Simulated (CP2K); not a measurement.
**C2H7NOSi (SMILES C/C=N\[SiH2]O): PM6**

What is the energy change on altering one bond length of C2H7NOSi at PM6? 

The calculation is run with CP2K 2026.2.

2 further runs of the same task are left out: 1 that didn't finish, 1 set aside as unsound or not needed.

**1. Starting point**

The species is C2H7NOSi (12 atoms), meant as a singlet with charge 0. SMILES: `C/C=N\[SiH2]O`. The shape is that of a GFN2-xTB optimisation. This is one conformer, not always the lowest.

Bond lengths: C1–C2 1.493 Å, C2–N3 1.248 Å, N3–Si4 1.726 Å, Si4–O5 1.625 Å, C1–H6 1.089 Å, C1–H7 1.089 Å, C1–H8 1.086 Å, C2–H9 1.094 Å, Si4–H10 1.464 Å, Si4–H11 1.459 Å, O5–H12 0.953 Å. Some angles: C1–C2–N3 128.1°, C2–N3–Si4 135.7°, N3–Si4–O5 106.3°, C1–C2–H9 114.5°, N3–C2–H9 117.4°, C2–C1–H6 109.2°, C2–C1–H7 109.6°, C2–C1–H8 110.8°, N3–Si4–H10 103.7°, N3–Si4–H11 120.2°.

**2. Energy and gradient at PM6**

File qs.inp:

```
&GLOBAL
   PROJECT_NAME qs
   RUN_TYPE ENERGY_FORCE
   PRINT_LEVEL MEDIUM
&END GLOBAL

&FORCE_EVAL
   METHOD QUICKSTEP
   &DFT
      &QS
         METHOD PM6
         EPS_DEFAULT 1.0E-10
         &SE
            &COULOMB
               CUTOFF [angstrom] 50
               RC_RANGE [angstrom] 0
            &END COULOMB
            &EXCHANGE
               CUTOFF [angstrom] 50
               RC_RANGE [angstrom] 0
            &END EXCHANGE
         &END SE
      &END QS
      &POISSON
         PERIODIC NONE
         POISSON_SOLVER ANALYTIC
      &END POISSON
      &SCF
         SCF_GUESS ATOMIC
         EPS_SCF 1.0E-07
         MAX_SCF 150
         ADDED_MOS 8
         &DIAGONALIZATION
            ALGORITHM STANDARD
         &END DIAGONALIZATION
         &MIXING
            METHOD DIRECT_P_MIXING
            ALPHA 0.4
         &END MIXING
      &END SCF
      &PRINT
         &MOMENTS
            PERIODIC F
            REFERENCE COM
            MAX_MOMENT 1
         &END MOMENTS
         &MO ON
            ENERGIES T
            OCCUPATION_NUMBERS T
            NDIGITS 6
            &EACH
               QS_SCF 0
            &END EACH
            ADD_LAST NUMERIC
         &END MO
         &HIRSHFELD OFF
         &END HIRSHFELD
      &END PRINT
   &END DFT
   &SUBSYS
      &CELL
         ABC 16.2 15.2 16.5
         PERIODIC NONE
      &END CELL
      &COORD
         C     -1.219810    -0.647300     1.322780
         C     -0.177960     0.412990     1.185400
         N      0.563370     0.643000     0.208030
         Si     0.835550    -0.082400    -1.333850
         O      1.130950     1.137790    -2.364930
         H     -0.972290    -1.285520     2.170160
         H     -2.185090    -0.186170     1.527770
         H     -1.281640    -1.247630     0.419500
         H     -0.069170     1.057630     2.062710
         H      2.012500    -0.925940    -1.118070
         H     -0.246870    -0.780040    -2.019090
         H      1.610460     1.903600    -2.060400
      &END COORD
      &TOPOLOGY
         &CENTER_COORDINATES
         &END CENTER_COORDINATES
      &END TOPOLOGY
   &END SUBSYS
   &PRINT
      &FORCES ON
      &END FORCES
   &END PRINT
&END FORCE_EVAL
```

Run with:

```sh
$ OMP_NUM_THREADS=1 cp2k.psmp -i qs.inp > qs.out 2>&1
```

The program printed:

```text
CP2K| version string:                                       CP2K version 2026.2
[...]
 GLOBAL| Method name                                                        CP2K
[...]
 GLOBAL| Run type                                                   ENERGY_FORCE
[...]
                             - Atoms:                                         12
[...]
                             - Spherical basis functions:                     32
[...]
 Number of electrons:                                                         30
[...]
     1 P_Mix/Diag. 0.40E+00    0.0     0.71569955       -24.5164993113 -2.45E+01
[...]
    25 DIIS/Diag.  0.45E-07    0.0     0.00000005       -32.5403620755 -7.11E-14
  *** SCF run converged in    25 steps ***
  Core-core repulsion energy [eV]:                           2058.96458541655784
  Core Hamiltonian energy [eV]:                             -1441.56905505509167
  Two-electron integral energy [eV]:                        -3005.72762726106293
  Electronic energy [eV]:                                   -2944.43286868562291
  Total energy [eV]:                                         -885.46828326906507
  Atomic reference energy [eV]:                               882.45837378987255
  Heat of formation [kcal/mol]:                               -69.41016701395964
[...]
 SE_DIPOLE| Moment [Debye]          1.15332846       0.10080103      -2.56782733
 SE_DIPOLE| Derivative [a.u.]       0.00000000       0.00000000       0.00000000
 ENERGY| Total FORCE_EVAL ( QS ) energy [hartree]            -32.540362075547989
 FORCES| Atomic forces [hartree/bohr]
 FORCES|   Atom     x               y               z               |f|
 FORCES|      1  1.56308544E-03  3.35762658E-03  2.68691543E-03   4.57563186E-03
 FORCES|      2 -1.37056505E-02  7.76229893E-03  3.72981451E-02   4.04876496E-02
 FORCES|      3  1.69358669E-02 -3.84206040E-03 -3.93484269E-02   4.30102745E-02
 FORCES|      4  9.81769986E-04 -1.94573275E-02 -2.42096860E-03   1.96319269E-02
 FORCES|      5  1.16196570E-02  1.05875059E-02  4.41444083E-03   1.63278596E-02
 FORCES|      6 -1.23284282E-03 -6.34526995E-03  3.06532614E-03   7.15392036E-03
 FORCES|      7 -6.92316699E-03 -9.55719264E-04 -2.85368251E-04   6.99464621E-03
 FORCES|      8 -5.82274478E-03 -7.84894874E-03 -3.40719008E-03   1.03498453E-02
 FORCES|      9 -2.43830661E-03  4.14414694E-03  1.24196987E-02   1.33179656E-02
 FORCES|     10 -2.32319234E-03  2.89801101E-03 -4.13735730E-03   5.55998344E-03
 FORCES|     11  1.52029218E-03  1.08173707E-03  3.99990130E-03   4.41368936E-03
 FORCES|     12 -1.74767439E-04  8.61799938E-03 -1.42851164E-02   1.66842743E-02
 FORCES| Sum     2.08166817E-16 -1.24900090E-15 -9.29811783E-16
[...]
```

It took 0.34 s on 1 thread of Arm Neoverse V1, shared host.

**3. The distorted shape at the same level**

File gas.inp:

```
&GLOBAL
  PROJECT gas
  RUN_TYPE ENERGY_FORCE
  PRINT_LEVEL MEDIUM
&END GLOBAL

&FORCE_EVAL
  METHOD Quickstep
  &DFT
    CHARGE 0
    MULTIPLICITY 1
    ! Quickstep
    &QS
      METHOD PM6
      EPS_DEFAULT 1.0E-10
      &SE
        &COULOMB
          CUTOFF [angstrom] 50
          RC_RANGE [angstrom] 0
        &END COULOMB
        &EXCHANGE
          CUTOFF [angstrom] 50
          RC_RANGE [angstrom] 0
        &END EXCHANGE
      &END SE
    &END QS
    &POISSON
      PERIODIC NONE
      POISSON_SOLVER ANALYTIC
    &END POISSON
    &SCF
      SCF_GUESS ATOMIC
      EPS_SCF 1.0E-07
      MAX_SCF 150
      ADDED_MOS 8
      &DIAGONALIZATION
        ALGORITHM STANDARD
      &END DIAGONALIZATION
      &MIXING
        METHOD DIRECT_P_MIXING
        ALPHA 0.4
      &END MIXING
    &END SCF
    ! extra output
    &PRINT
      &MOMENTS
        PERIODIC F
        REFERENCE COM
        MAX_MOMENT 1
      &END MOMENTS
      &MO ON
        ENERGIES T
        OCCUPATION_NUMBERS T
        NDIGITS 6
        &EACH
          QS_SCF 0
        &END EACH
        ADD_LAST NUMERIC
      &END MO
      &HIRSHFELD OFF
      &END HIRSHFELD
    &END PRINT
  &END DFT
  &SUBSYS
    ! vacuum box
    &CELL
      ABC [angstrom] 16.2 15.3 16.6
      PERIODIC NONE
    &END CELL
    &COORD
      C     -1.244570    -0.583457     1.238015
      C     -0.202720     0.476833     1.100635
      N      0.538610     0.706843     0.123265
      Si     0.810790    -0.018557    -1.418615
      O      1.106190     1.201633    -2.449695
      H     -0.972290    -1.285520     2.170160
      H     -2.209850    -0.122327     1.443005
      H     -1.306400    -1.183787     0.334735
      H     -0.093930     1.121473     1.977945
      H      1.987740    -0.862097    -1.202835
      H     -0.271630    -0.716197    -2.103855
      H      1.585700     1.967443    -2.145165
    &END COORD
    &TOPOLOGY
      &CENTER_COORDINATES
      &END CENTER_COORDINATES
    &END TOPOLOGY
  &END SUBSYS
  &PRINT
    &FORCES ON
    &END FORCES
  &END PRINT
&END FORCE_EVAL
```

Run with:

```sh
$ OMP_NUM_THREADS=1 cp2k.psmp -i gas.inp > gas.out 2>&1
```

The program printed:

```text
CP2K| version string:                                       CP2K version 2026.2
[...]
 GLOBAL| Method name                                                        CP2K
[...]
 GLOBAL| Run type                                                   ENERGY_FORCE
[...]
                             - Atoms:                                         12
[...]
                             - Spherical basis functions:                     32
[...]
 Number of electrons:                                                         30
[...]
     1 P_Mix/Diag. 0.40E+00    0.0     0.71228182       -24.5672929880 -2.46E+01
[...]
    25 DIIS/Diag.  0.45E-07    0.0     0.00000005       -32.5362682098 -9.95E-14
  *** SCF run converged in    25 steps ***
  Core-core repulsion energy [eV]:                           2053.21434324090160
  Core Hamiltonian energy [eV]:                             -1440.44927432126406
  Two-electron integral energy [eV]:                        -2996.24390487201708
  Electronic energy [eV]:                                   -2938.57122675727260
  Total energy [eV]:                                         -885.35688351637089
  Atomic reference energy [eV]:                               882.45837378987255
  Heat of formation [kcal/mol]:                               -66.84122748495928
[...]
 SE_DIPOLE| Moment [Debye]          1.14381423       0.19125858      -2.69402741
 SE_DIPOLE| Derivative [a.u.]       0.00000000       0.00000000       0.00000000
 ENERGY| Total FORCE_EVAL ( QS ) energy [hartree]            -32.536268209786449
 FORCES| Atomic forces [hartree/bohr]
 FORCES|   Atom     x               y               z               |f|
 FORCES|      1  1.10236650E-02 -1.96164857E-02  3.35956640E-02   4.04350880E-02
 FORCES|      2 -1.61155091E-02  3.14230271E-03  4.03653278E-02   4.35768676E-02
 FORCES|      3  1.72330584E-02 -3.84077923E-03 -3.99652098E-02   4.36915081E-02
 FORCES|      4  8.41497725E-04 -1.93790429E-02 -2.03472358E-03   1.95037310E-02
 FORCES|      5  1.16640662E-02  1.06173050E-02  4.34300412E-03   1.63596849E-02
 FORCES|      6 -1.10641085E-02  2.34505272E-02 -3.46979376E-02   4.33161471E-02
 FORCES|      7 -4.97156340E-03 -2.87642375E-03  1.13195734E-03   5.85419367E-03
 FORCES|      8 -5.19465245E-03 -8.26312094E-03 -5.61858525E-04   9.77646494E-03
 FORCES|      9 -2.44814416E-03  4.19677364E-03  1.22966944E-02   1.32217628E-02
 FORCES|     10 -2.31545848E-03  2.89363544E-03 -4.17076183E-03   5.57940215E-03
 FORCES|     11  1.55017670E-03  1.07923915E-03  3.96306372E-03   4.39017983E-03
 FORCES|     12 -2.03027903E-04  8.59606941E-03 -1.42652201E-02   1.66562341E-02
 FORCES| Sum    -1.11022302E-16 -1.52655666E-16  5.41233725E-16
[...]
```

Wall time 0.34 s (1 thread of Arm Neoverse V1, shared host).

**4. What came out**

At PM6:

```
                                                         quantity           value
                                        first shape: total energy    -32.54036 Eh
                                       first shape: dipole moment          2.82 D
                                         first shape: HOMO energy        -9.55 eV
                                         first shape: LUMO energy        -0.10 eV
                                       first shape: HOMO–LUMO gap         9.45 eV
           first shape: heat of formation at this unrelaxed shape  -69.4 kcal/mol
                            first shape: largest force on an atom      2.212 eV/Å
                                    distorted shape: total energy    -32.53627 Eh
                                   distorted shape: dipole moment          2.93 D
                                     distorted shape: HOMO energy        -9.52 eV
                                     distorted shape: LUMO energy        -0.08 eV
                                   distorted shape: HOMO–LUMO gap         9.44 eV
       distorted shape: heat of formation at this unrelaxed shape  -66.8 kcal/mol
                        distorted shape: largest force on an atom      2.247 eV/Å
energy change with the C1–H6 bond stretched from 1.089 to 1.198 Å        0.111 eV
```

In words: With the C1–H6 bond stretched from 1.089 to 1.198 Å the energy rises by 0.11 eV (2.6 kcal/mol). The first shape isn't relaxed at this level, so the change isn't measured from a minimum. The largest force (first shape) is 2.21 eV/Å: the shape isn't a stationary point for this species at this level.
